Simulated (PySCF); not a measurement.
# C3H2BrPS: the cost of one run

The runs use PySCF 2.14.0, with density-fitted response routines of our own; the level of theory stands in each step. All values are computed, except where a source is named. Atoms count from 0, in the outputs and in this text.

### 1 The molecule as given

8 atoms, charge 0, multiplicity 1; geometry from: GFN2-xTB.

Bonds of the start (Å): Br0–C1 1.90, C1–C2 1.35, C2–S3 1.71, S3–C4 1.71, C4–P5 1.70, P5–C1 1.78, C2–H6 1.07, C4–H7 1.08.

### 2 Ultraviolet spectrum: PBE0/def2-SVPD

Job settings and geometry (Å):

```
{"job": {"kind": "uv", "xc": "PBE0", "basis": "def2-SVPD", "nstates": 8, "ntriplets": 3}, "charge": 0, "multiplicity": 1}
Br    -2.586851    -1.338051    -0.193869
C     -0.866585    -0.532581    -0.072993
C     -0.736384     0.812532     0.021586
S      0.867322     1.399587     0.124105
C      1.595392    -0.150187     0.049829
P      0.608039    -1.532018    -0.081423
H     -1.541419     1.524377     0.037245
H      2.669544    -0.174247     0.090955
```

Method: TDDFT PBE0/def2-SVPD, vertical, gas phase, core orbitals frozen in the response.

Run with:

```sh
$ OMP_NUM_THREADS=1 python probes_run.py task.json out
```

The driver reads the jobs from task.json and runs them one after another.

Q: Estimate the wall time and peak memory of this first job on 1 thread of Arm Neoverse V1, shared host.

About 19 s, with a peak of 0.71 GiB.
